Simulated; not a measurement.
# Sn3O: under pressure, part 2 of 3

This session takes Sn3O and sets out to put it under pressure.

DFT PBE, scalar-relativistic, plane waves, PAW. The cell was made up by rule, so the compound may not exist in this form.

## (4) The cell under 10 GPa

At a set pressure the run lowers the enthalpy E + PV, so the energy alone may rise along the way.

The input, input.yaml:

```yaml
crystal:
  lattice:
    - [5.8092441329, 0.0, 0.0]
    - [-2.9046220664, 5.0309529959, 0.0]
    - [0.0, 0.0, 5.9570129636]
  atoms:
    - { symbol: Sn, position: [0.3278067311, 0.0, 0.0] }
    - { symbol: Sn, position: [0.3278067311, 0.3278067311, 0.5] }
    - { symbol: Sn, position: [0.0, 0.3278067311, 0.0] }
    - { symbol: Sn, position: [0.6721932689, 0.0, 0.5] }
    - { symbol: Sn, position: [0.6721932689, 0.6721932689, 0.0] }
    - { symbol: Sn, position: [0.0, 0.6721932689, 0.5] }
    - { symbol: O, position: [0.3333333333, 0.6666666667, 0.25] }
    - { symbol: O, position: [0.6666666667, 0.3333333333, 0.75] }
basis:
  ecutwfc: 420
kpoints:
  mp_grid: { grid: [6, 6, 6] }
hamiltonian:
  xc: pbe
scf:
  occupations: { method: fermi_dirac, width: 0.15 }
output:
  forces: true
  stress: true
  eigenvalues: true
relax:
  adjacent_minimum: "off"
  f_tol: 0.001
  max_steps: 60
  cell: { stress_tol: 0.02, p_target: 10.0 }
```

Run with:

```
$ dft run input.yaml --threads 2 --pin off --max-ram 7168MiB --backend cpu --events-out ev --progress --plain --runs-dir out
```

Output:

```text
Warning: RAYON_NUM_THREADS=2 ignored (pool sized by the plan → 2); use --threads N
band count auto-derived: 59 (N_el = 96.0; filled up to band 48; 58 by the electrons, moments and atoms)
Engine: dft, aarch64-unknown-linux-gnu
Pseudopotentials: kind: paw
Pseudopotential: Sn, paw, valence charge 14, recommended cutoff 420 eV (normal), Sn.paw
Pseudopotential: O, paw, valence charge 6, recommended cutoff 420 eV (normal), O.paw
Functional definition: PBE
  parameter kappa = 0.804
  parameter beta = 0.06672455060314922
  exchange = pbe_x(kappa = kappa, mu = beta*pi^2/3)
  correlation = pbe_c(beta = beta)
Crystal: 8 atoms, lattice volume = 174.100 Å³
Basis set: ecut = 420 eV, 3403 PW (Γ), exchange–correlation on 80×80×80 points (8 copies of the dense FFT grid, shifted against one another)
Bands: 59, of which v1, the nominal top of the filled ones, is band 48 counted from 1 (47 counted from 0)
Symmetry: 12 space group operations
Space group: P6322 (ITA 182), of the structure as read, at distance tolerance 5.6e-5 Å
k-points: 28 of 216 (time reversal used)
Non-local potential: Sn, projectors of the file, l = 0: 2, l = 1: 2, l = 2: 2, l = 3: 2
Non-local potential: O, projectors of the file, l = 0: 2, l = 1: 2, l = 2: 1
PAW form: soft (Blöchl's): semilocal exchange-correlation on the pseudo side does not see the compensation charge
PAW one-centre angular grid: Sn, 590 points (default); XC on 64 Gauss nodes
PAW one-centre angular grid: O, 110 points (default); XC on 64 Gauss nodes
Initial density: superposition of atomic densities (neutral atoms: chi_scale 0, normalization atom), corrected by the library's trained network
Initial wavefunctions: pseudopotential atomic-orbital guess
Functional: x = pbe(κ = 0.804, μ = 0.2195149727645171), c = pbe(β = 0.06672455060314922)
SCF iter   1: F=—  HF=-37277.075204 eV  |F-HF|=—  |Δ(HF+E_count)|=         —  Δρ=3.12e-3  dr2=3.18e-2  ethr=1.77e-3  ⟨swp⟩=7.6  Hψ=6674  notcnv=0
preconditioner: auto → Kerker (q_TF=auto, 2.471 Å⁻¹)  [metal: Δε(μ)=0.024 eV  Ē_g=18.512 eV  σ=0.150 eV  W_gap=0.04  n_scr=52 (ndim 8)  ℏωp=27.6 eV  f_vac=0.000  D(μ)=4.15/eV (n_scr^D=20)]
SCF iter   2: F=—  HF=-37277.067797 eV  |F-HF|=—  |Δ(HF+E_count)|=   7.41e-3  Δρ=1.72e-3  dr2=1.23e-2  ethr=3.32e-5  ⟨swp⟩=2.1  Hψ=3012  notcnv=0
SCF iter   3: F=—  HF=-37277.065636 eV  |F-HF|=—  |Δ(HF+E_count)|=   2.16e-3  Δρ=8.08e-4  dr2=1.47e-3  ethr=1.28e-5  ⟨swp⟩=3.0  Hψ=3112  notcnv=0
SCF iter   4: F=—  HF=-37277.064972 eV  |F-HF|=—  |Δ(HF+E_count)|=   6.64e-4  Δρ=3.29e-4  dr2=2.36e-4  ethr=1.53e-6  ⟨swp⟩=2.1  Hψ=3013  notcnv=0
SCF iter   5: F=—  HF=-37277.064877 eV  |F-HF|=—  |Δ(HF+E_count)|=   9.43e-5  Δρ=9.14e-5  dr2=1.07e-5  ethr=2.46e-7  ⟨swp⟩=2.0  Hψ=3005  notcnv=0
SCF iter   6: F=—  HF=-37277.064878 eV  |F-HF|=—  |Δ(HF+E_count)|=   1.11e-6  Δρ=1.65e-5  dr2=5.86e-7  ethr=1.12e-8  ⟨swp⟩=2.0  Hψ=3014  notcnv=0
SCF iter   7: F=-37277.064878 eV  HF=-37277.064878 eV  |F-HF|=2.43e-8  |Δ(HF+E_count)|=   2.68e-8  Δρ=5.05e-6  dr2=5.91e-8  ethr=1.04e-10  ⟨swp⟩=7.5  Hψ=6536  notcnv=0
SCF 1 converged in 7 iterations: F = -37277.064878 eV  dr2 = 5.91e-8
relax step   1: F+E_penalty+E_count = -37277.06487833 eV  Δ(F+E_penalty+E_count) = +0.000e0 eV  max|allowed force component| = 2.740e-5 eV/Å  Δτ_max = 0.0000 Å  P = +3.002 GPa  Ω = 174.100 Å³  (7 SCF iters, dr2 threshold 1.00e-7 eV, accepted)
Crystal: 8 atoms, lattice volume = 150.389 Å³
Basis set: ecut = 420 eV, 2953 PW (Γ), exchange–correlation on 80×80×80 points (8 copies of the dense FFT grid, shifted against one another)
Initial density: handed on by an earlier stage of this run
Initial wavefunctions: those handed on with the density
iter 1 solved again at ethr=3.49e-4 eV; its pass at ethr=3.10e-3 eV (dr2=3.35e-1 eV) is discarded
SCF iter   1: F=—  HF=-37275.798601 eV  |F-HF|=—  |Δ(HF+E_count)|=         —  Δρ=8.37e-3  dr2=3.39e-1  ethr=3.49e-4  ⟨swp⟩=1.1  Hψ=9581  notcnv=0
preconditioner: auto → Kerker (q_TF=auto, 2.532 Å⁻¹)  [metal: Δε(μ)=0.030 eV  Ē_g=19.099 eV  σ=0.150 eV  W_gap=0.05  n_scr=40 (ndim 8)  ℏωp=29.7 eV  f_vac=0.000  D(μ)=3.78/eV (n_scr^D=20)]
SCF iter   2: F=—  HF=-37275.753275 eV  |F-HF|=—  |Δ(HF+E_count)|=   4.53e-2  Δρ=4.92e-3  dr2=1.35e-1  ethr=3.49e-4  ⟨swp⟩=1.0  Hψ=1652  notcnv=0
SCF iter   3: F=—  HF=-37275.722739 eV  |F-HF|=—  |Δ(HF+E_count)|=   3.05e-2  Δρ=1.19e-3  dr2=5.33e-3  ethr=1.41e-4  ⟨swp⟩=2.0  Hψ=1893  notcnv=0
SCF iter   4: F=—  HF=-37275.721823 eV  |F-HF|=—  |Δ(HF+E_count)|=   9.16e-4  Δρ=4.58e-4  dr2=3.15e-4  ethr=5.55e-6  ⟨swp⟩=2.1  Hψ=2191  notcnv=0
SCF iter   5: F=—  HF=-37275.721760 eV  |F-HF|=—  |Δ(HF+E_count)|=   6.27e-5  Δρ=1.05e-4  dr2=1.44e-5  ethr=3.28e-7  ⟨swp⟩=2.3  Hψ=2668  notcnv=0
SCF iter   6: F=—  HF=-37275.721762 eV  |F-HF|=—  |Δ(HF+E_count)|=   1.33e-6  Δρ=2.89e-5  dr2=1.27e-6  ethr=1.50e-8  ⟨swp⟩=2.7  Hψ=3152  notcnv=0
SCF iter   7: F=-37275.721762 eV  HF=-37275.721762 eV  |F-HF|=1.91e-9  |Δ(HF+E_count)|=   2.06e-7  Δρ=6.49e-6  dr2=7.25e-8  ethr=8.33e-10  ⟨swp⟩=7.9  Hψ=6469  notcnv=0
SCF 2 converged in 7 iterations: F = -37275.721762 eV  dr2 = 7.25e-8
relax step   2: F+E_penalty+E_count = -37275.72176175 eV  Δ(F+E_penalty+E_count) = +1.343e0 eV  max|allowed force component| = 2.281e-1 eV/Å  Δτ_max = 0.0616 Å  P = +16.899 GPa  Ω = 150.389 Å³  energy of the carried Pulay correction = +2.663e-2 eV  (7 SCF iters, dr2 threshold 8.00e-7 eV, accepted)
Crystal: 8 atoms, lattice volume = 161.616 Å³
Basis set: ecut = 420 eV, 3199 PW (Γ), exchange–correlation on 80×80×80 points (8 copies of the dense FFT grid, shifted against one another)
iter 1 solved again at ethr=1.25e-4 eV; its pass at ethr=3.10e-3 eV (dr2=1.20e-1 eV) is discarded
SCF iter   1: F=—  HF=-37276.650083 eV  |F-HF|=—  |Δ(HF+E_count)|=         —  Δρ=4.75e-3  dr2=1.19e-1  ethr=1.25e-4  ⟨swp⟩=1.1  Hψ=8937  notcnv=0
preconditioner: auto → Kerker (q_TF=auto, 2.501 Å⁻¹)  [metal: Δε(μ)=0.024 eV  Ē_g=18.851 eV  σ=0.150 eV  W_gap=0.04  n_scr=40 (ndim 8)  ℏωp=28.6 eV  f_vac=0.000  D(μ)=3.93/eV (n_scr^D=20)]
SCF iter   2: F=—  HF=-37276.633744 eV  |F-HF|=—  |Δ(HF+E_count)|=   1.63e-2  Δρ=2.71e-3  dr2=4.67e-2  ethr=1.24e-4  ⟨swp⟩=1.0  Hψ=1652  notcnv=0
SCF iter   3: F=—  HF=-37276.623422 eV  |F-HF|=—  |Δ(HF+E_count)|=   1.03e-2  Δρ=7.13e-4  dr2=2.37e-3  ethr=4.86e-5  ⟨swp⟩=2.0  Hψ=1890  notcnv=0
SCF iter   4: F=—  HF=-37276.622974 eV  |F-HF|=—  |Δ(HF+E_count)|=   4.49e-4  Δρ=2.75e-4  dr2=1.27e-4  ethr=2.46e-6  ⟨swp⟩=2.0  Hψ=2079  notcnv=0
SCF iter   5: F=—  HF=-37276.622911 eV  |F-HF|=—  |Δ(HF+E_count)|=   6.27e-5  Δρ=6.89e-5  dr2=7.95e-6  ethr=1.32e-7  ⟨swp⟩=2.2  Hψ=2864  notcnv=0
SCF iter   6: F=-37276.622912 eV  HF=-37276.622912 eV  |F-HF|=1.29e-7  |Δ(HF+E_count)|=   1.00e-6  Δρ=1.98e-5  dr2=7.13e-7  ethr=8.33e-10  ⟨swp⟩=8.6  Hψ=7480  notcnv=0
SCF 3 converged in 6 iterations: F = -37276.622912 eV  dr2 = 7.13e-7
relax step   3: F+E_penalty+E_count = -37276.62291191 eV  Δ(F+E_penalty+E_count) = -9.012e-1 eV  max|allowed force component| = 2.768e-2 eV/Å  Δτ_max = 0.0402 Å  P = +9.135 GPa  Ω = 161.616 Å³  energy of the carried Pulay correction = +1.354e-2 eV  (6 SCF iters, dr2 threshold 8.00e-7 eV, accepted)
[... 12 lines left out ...]
relax step   4: F+E_penalty+E_count = -37276.54187076 eV  Δ(F+E_penalty+E_count) = +8.104e-2 eV  max|allowed force component| = 2.028e-3 eV/Å  Δτ_max = 0.0062 Å  P = +9.933 GPa  Ω = 160.219 Å³  energy of the carried Pulay correction = +1.512e-2 eV  (6 SCF iters, dr2 threshold 8.00e-7 eV, accepted)
[... 13 lines left out ...]
relax step   5: F+E_penalty+E_count = -37276.53530046 eV  Δ(F+E_penalty+E_count) = +6.570e-3 eV  max|allowed force component| = 1.179e-3 eV/Å  Δτ_max = 0.0001 Å  P = +10.004 GPa  Ω = 160.112 Å³  energy of the carried Pulay correction = +1.524e-2 eV  (6 SCF iters, dr2 threshold 2.22e-8 eV, accepted)
[... 10 lines left out ...]
relax step   6: F+E_penalty+E_count = -37276.53553401 eV  Δ(F+E_penalty+E_count) = -2.335e-4 eV  max|allowed force component| = 2.009e-4 eV/Å  Δτ_max = 0.0003 Å  P = +10.000 GPa  Ω = 160.115 Å³  energy of the carried Pulay correction = +1.523e-2 eV  (6 SCF iters, dr2 threshold 8.68e-11 eV, accepted)
[... 10 lines left out ...]
relax step   7: F+E_penalty+E_count = -37276.52439573 eV  Δ(F+E_penalty+E_count) = +1.114e-2 eV  max|allowed force component| = 5.211e-4 eV/Å  Δτ_max = 0.0000 Å  P = +9.913 GPa  Ω = 160.115 Å³  stress off target by 8.74e-2 GPa  SCF on the basis re-selected at this cell (its energy is not comparable with the rows above)  (7 SCF iters)
[... 14 lines left out ...]
relax step   8: F+E_penalty+E_count = -37276.51591142 eV  Δ(F+E_penalty+E_count) = +8.484e-3 eV  max|allowed force component| = 1.139e-4 eV/Å  Δτ_max = 0.0003 Å  P = +9.999 GPa  Ω = 159.976 Å³  energy of the carried Pulay correction = +1.691e-4 eV  (6 SCF iters, dr2 threshold 1.91e-8 eV, accepted)
iter 1 solved again at ethr=1.49e-8 eV; its pass at ethr=3.10e-3 eV (dr2=1.43e-5 eV) is discarded
SCF iter   1: F=—  HF=-37276.515782 eV  |F-HF|=—  |Δ(HF+E_count)|=         —  Δρ=4.06e-6  dr2=4.40e-9  ethr=1.49e-8  ⟨swp⟩=4.0  Hψ=11901  notcnv=0
preconditioner: auto → Kerker (q_TF=auto, 2.506 Å⁻¹)  [metal: Δε(μ)=0.023 eV  Ē_g=18.866 eV  σ=0.150 eV  W_gap=0.04  n_scr=40 (ndim 8)  ℏωp=28.8 eV  f_vac=0.000  D(μ)=3.91/eV (n_scr^D=20)]
SCF iter   2: F=—  HF=-37276.515737 eV  |F-HF|=—  |Δ(HF+E_count)|=   4.58e-5  Δρ=1.73e-6  dr2=6.19e-10  ethr=4.58e-12  ⟨swp⟩=3.1  Hψ=3443  notcnv=0
SCF iter   3: F=—  HF=-37276.515737 eV  |F-HF|=—  |Δ(HF+E_count)|=   1.88e-9  Δρ=4.41e-7  dr2=8.49e-11  ethr=1.00e-12  ⟨swp⟩=2.0  Hψ=2157  notcnv=0
iter 4 did not close the SCF: its close was put off for the readings that it lacked (scf_convergence_deferred on its scf_iter line)
SCF iter   4: F=-37276.515737 eV  HF=-37276.515737 eV  |F-HF|=0.00e0  |Δ(HF+E_count)|=  1.24e-10  Δρ=4.31e-8  dr2=3.25e-12  ethr=1.00e-12  ⟨swp⟩=1.0  Hψ=1652  notcnv=0
iter 5 did not close the SCF: its close was put off for the readings that it lacked (scf_convergence_deferred on its scf_iter line)
SCF iter   5: F=-37276.515737 eV  HF=-37276.515737 eV  |F-HF|=0.00e0  |Δ(HF+E_count)|=  7.28e-12  Δρ=1.74e-8  dr2=5.64e-13  ethr=1.00e-12  ⟨swp⟩=1.0  Hψ=1652  notcnv=0
iter 6 did not close the SCF: its close was put off for the readings that it lacked (scf_convergence_deferred on its scf_iter line)
SCF iter   6: F=-37276.515737 eV  HF=-37276.515737 eV  |F-HF|=2.18e-11  |Δ(HF+E_count)|=  1.46e-11  Δρ=5.71e-9  dr2=7.04e-14  ethr=1.00e-12  ⟨swp⟩=1.0  Hψ=1652  notcnv=0
iter 7 did not close the SCF: its close was put off for the readings that it lacked (scf_convergence_deferred on its scf_iter line)
SCF iter   7: F=-37276.515737 eV  HF=-37276.515737 eV  |F-HF|=0.00e0  |Δ(HF+E_count)|=  7.28e-12  Δρ=1.94e-9  dr2=6.48e-15  ethr=1.00e-12  ⟨swp⟩=1.0  Hψ=1652  notcnv=0
SCF iter   8: F=-37276.515737 eV  HF=-37276.515737 eV  |F-HF|=0.00e0  |Δ(HF+E_count)|=  2.18e-11  Δρ=4.70e-10  dr2=7.87e-16  ethr=1.00e-12  ⟨swp⟩=3.4  Hψ=4943  notcnv=0
SCF 9 converged in 8 iterations: F = -37276.515737 eV  dr2 = 7.87e-16
relax step   9: F+E_penalty+E_count = -37276.51573655 eV  Δ(F+E_penalty+E_count) = +1.749e-4 eV  max|allowed force component| = 1.200e-4 eV/Å  Δτ_max = 0.0000 Å  P = +9.998 GPa  Ω = 159.976 Å³  stress off target by 1.96e-3 GPa  SCF on the basis re-selected at this cell (its energy is not comparable with the rows above)  (8 SCF iters)
basis re-selected at this cell: Δ(F+E_penalty+E_count) = +1.749e-4 eV, ΔP = -0.001 GPa vs the last step (what re-selecting the basis moved, of the pressure what is left beyond the Pulay correction that the steps carried, after the strain that the cell walked since its last selection, with what the two solves' SCF thresholds leave and, on support functions, any second-order correction that the steps lacked; it is no measure of the basis error at this ecutwfc). This SCF's stress stands 1.96e-3 GPa from its target on what of the cell is left free (relax.cell.stress_tol is 2.00e-2 GPa) and its largest allowed force component is 1.20e-4 eV/Å (relax.f_tol is 1.00e-3 eV/Å): within both
SCF converged after 8 iterations
Free energy (F): -37276.515737 eV
Harris-Foulkes:  -37276.515737 eV  (|F-HF|=0.00e0)
Internal energy: -37276.230940 eV  (E = F + TS)
E sigma→0 (E₀):  -37276.373338 eV
Entropy (-TS):   -0.284797 eV (-35.600 meV/atom)
Fermi energy:    12.349343 eV
--- Per-component energies (eV) ---
  E_band       = -347.756737
  E_kinetic    = 1475.279827
  E_local      = -5171.019673  (includes V_loc(G=0)·N_el)
  E_nonlocal   = -98.858849
  E_hartree    = 3202.819771
  E_xc         = -2450.143685
  E_vxc        = -773.062000  (∫ρ·V_xc dr)
  E_paw        = -25123.392117  (= ΣΔE_a)
  E_vpaw       = -2185.740297  (= ΣTr[D̂ρ^β])
  E_aug_tail   = 0.004713  (compensation charges beyond the density's cutoff)
  E_ewald      = -9110.920926
  E_smearing   = -0.284797  (= −TS)
  E_closure    = -0.000000  (closes the sum)
  Σ components = -37276.515737   (vs F -37276.515737, Δ=0.00e0)
--- Forces (eV/Å), atoms counted from 1 ---
  atom   1  Sn    -0.00012001     0.00000000     0.00000000
  atom   2  Sn    -0.00006001    -0.00010393    -0.00000000
  atom   3  Sn     0.00006001    -0.00010393     0.00000000
  atom   4  Sn     0.00012001    -0.00000000     0.00000000
  atom   5  Sn     0.00006001     0.00010393     0.00000000
  atom   6  Sn    -0.00006001     0.00010393     0.00000000
  atom   7  O      0.00000000    -0.00000000     0.00000000
  atom   8  O     -0.00000000     0.00000000    -0.00000000
  max |Σ_I F_I| component: 4.74e-17 eV/Å
--- Stress (GPa, compression-positive) ---
        9.998041      -0.000000      -0.000000
       -0.000000       9.998041       0.000000
       -0.000000       0.000000       9.998223
  P = ⅓ Tr σ = 9.9981 GPa (99.981 kbar)
--- Band table (eV; the first three rows and the last of 28) ---
  k-point 0: bands = ["-9.6649", "-9.5924", "-9.4265", "-9.4221", "-9.4221", "-9.4123", "-9.4037", "-9.4037", "-9.3512", "-9.3512", "-9.3395", "-9.3395", "-9.3309", "-9.3309", "-9.3261", "-9.3251", "-9.3251", "-9.3243", "-9.3213", "-9.3153", "-9.2826", "-9.2826", "-9.2694", "-9.2694", "-9.2671", "-9.2671", "-9.2478", "-9.2442", "-9.2089", "-9.2089", "-6.7167", "-6.5322", "2.1706", "3.4158", "4.9513", "4.9513", "5.5761", "5.5761", "6.7341", "7.8007", "8.5860", "8.5860", "8.9317", "9.5607", "10.1305", "10.1305", "11.3917", "11.3917", "11.6417", "11.6417", "12.3090", "13.9504", "14.4526", "14.4526", "15.5094", "15.7280", "15.7280", "18.5652", "18.8644"]
  k-point 1: bands = ["-9.6512", "-9.5862", "-9.4327", "-9.4254", "-9.4200", "-9.4173", "-9.4141", "-9.4018", "-9.3612", "-9.3524", "-9.3517", "-9.3388", "-9.3367", "-9.3345", "-9.3293", "-9.3263", "-9.3239", "-9.3164", "-9.3156", "-9.3131", "-9.2750", "-9.2693", "-9.2689", "-9.2680", "-9.2638", "-9.2574", "-9.2534", "-9.2531", "-9.2152", "-9.2055", "-6.7013", "-6.5412", "2.2100", "3.2460", "4.9510", "5.1254", "5.4620", "5.8014", "6.7560", "7.8515", "7.8745", "8.9306", "9.0312", "9.0562", "9.8035", "10.5130", "11.1186", "11.2090", "11.9180", "12.5537", "12.7767", "13.4941", "14.7470", "14.7705", "14.8295", "15.8952", "16.0917", "18.8812", "18.9858"]
  k-point 2: bands = ["-9.6172", "-9.5760", "-9.4444", "-9.4355", "-9.4237", "-9.4203", "-9.4191", "-9.4086", "-9.3671", "-9.3630", "-9.3628", "-9.3558", "-9.3519", "-9.3476", "-9.3233", "-9.3190", "-9.3187", "-9.3082", "-9.3073", "-9.3050", "-9.2714", "-9.2680", "-9.2657", "-9.2651", "-9.2626", "-9.2589", "-9.2534", "-9.2334", "-9.2237", "-9.2066", "-6.6613", "-6.5684", "2.3356", "2.8931", "5.0806", "5.3845", "5.4789", "6.0885", "6.8726", "7.2076", "7.5582", "8.0245", "8.9241", "9.6223", "9.9530", "10.4512", "11.4452", "11.6281", "12.4027", "12.5217", "12.8300", "13.2145", "13.9185", "15.5636", "16.0509", "16.3754", "16.9310", "17.0972", "19.3675"]
  k-point 27: bands = ["-9.6427", "-9.6427", "-9.4665", "-9.4665", "-9.4628", "-9.4628", "-9.4292", "-9.4292", "-9.4007", "-9.4007", "-9.3619", "-9.3619", "-9.3111", "-9.3111", "-9.2922", "-9.2922", "-9.2908", "-9.2908", "-9.2744", "-9.2744", "-9.2739", "-9.2739", "-9.2502", "-9.2502", "-9.2450", "-9.2450", "-9.2160", "-9.2160", "-9.2131", "-9.2131", "-6.5894", "-6.5894", "3.2548", "3.2548", "3.4091", "3.4091", "5.9049", "5.9049", "6.8304", "6.8304", "7.8363", "7.8363", "9.8699", "9.8699", "11.6721", "11.6721", "12.1881", "12.1881", "12.5618", "12.5618", "14.3001", "14.3001", "14.9279", "14.9279", "16.4357", "16.4357", "16.6532", "16.6532", "18.3360"]
--- Relaxed structure (7 steps of the walk, 7 accepted, 2 SCFs on fresh bases) ---
  F+E_penalty+E_count = -37276.51573655 eV   max|allowed force component| = 1.200e-4 eV/Å   (the final SCF, on the basis selected at the relaxed cell)
  cell:  # Å, volume = 159.9761 Å³
    - [5.65055114871206, -2.8078986620506933e-11, -6.030863635917393e-18]
    - [-2.8252755743317133, 4.893520840182025, 3.0154318179327434e-18]
    - [-6.1842697670975e-18, 1.1985413276660966e-34, 5.785524896094182]
  atoms:
    - { symbol: Sn, position: [0.3229631595131571, -3.8039344399251894e-19, -8.740087593052092e-20] }
    - { symbol: Sn, position: [0.3229631595131571, 0.32296315951315724, 0.5] }
    - { symbol: Sn, position: [5.551115123125783e-17, 0.3229631595131572, 4.370043796488399e-20] }
    - { symbol: Sn, position: [0.677036840486843, 7.245301012492096e-19, 0.5] }
    - { symbol: Sn, position: [0.677036840486843, 0.6770368404868431, 4.3700437965636546e-20] }
    - { symbol: Sn, position: [5.472271292088769e-19, 0.6770368404868429, 0.5] }
    - { symbol: O, position: [0.33333333333333337, 0.6666666666666669, 0.25] }
    - { symbol: O, position: [0.6666666666666667, 0.3333333333333333, 0.7499999999999999] }
```

Wall time 2 min (2 threads of Arm Neoverse V2, shared host); peak memory 0.54 GiB.

The steps of the relaxation:

```csv
step,energy from step 1 (eV/cell),largest force component (eV/Å),pressure (GPa),volume (Å³)
1,0.0000,0.0000,3.00,174.10
2,1.3431,0.2281,16.90,150.39
3,0.4420,0.0277,9.14,161.62
4,0.5230,0.0020,9.93,160.22
5,0.5296,0.0012,10.00,160.11
6,0.5293,0.0002,10.00,160.12
7,0.5405,0.0005,9.91,160.12
8,0.5490,0.0001,10.00,159.98
9,0.5491,0.0001,10.00,159.98
```

Step 1 is the start. Steps 7, 9 each repeat the geometry before them on a plane-wave basis chosen anew, so the energy can jump there without any move.

«Before» is this run's own start.

|  | before | after | change |
| --- | --- | --- | --- |
| a (Å) | 5.809 | 5.651 | -2.7 % |
| b (Å) | 5.809 | 5.651 | -2.7 % |
| c (Å) | 5.957 | 5.786 | -2.9 % |
| volume (Å³/atom) | 21.76 | 20.00 | -8.1 % |
| shortest distance (Å) | 2.456 | 2.399 | -2.3 % |
| space group (0.01 Å) | P6_322 | P6_322 | same |

Forces and stress were held to the start's 12 operations: a distortion of lower symmetry was not tested.

[end of part 2 of 3]
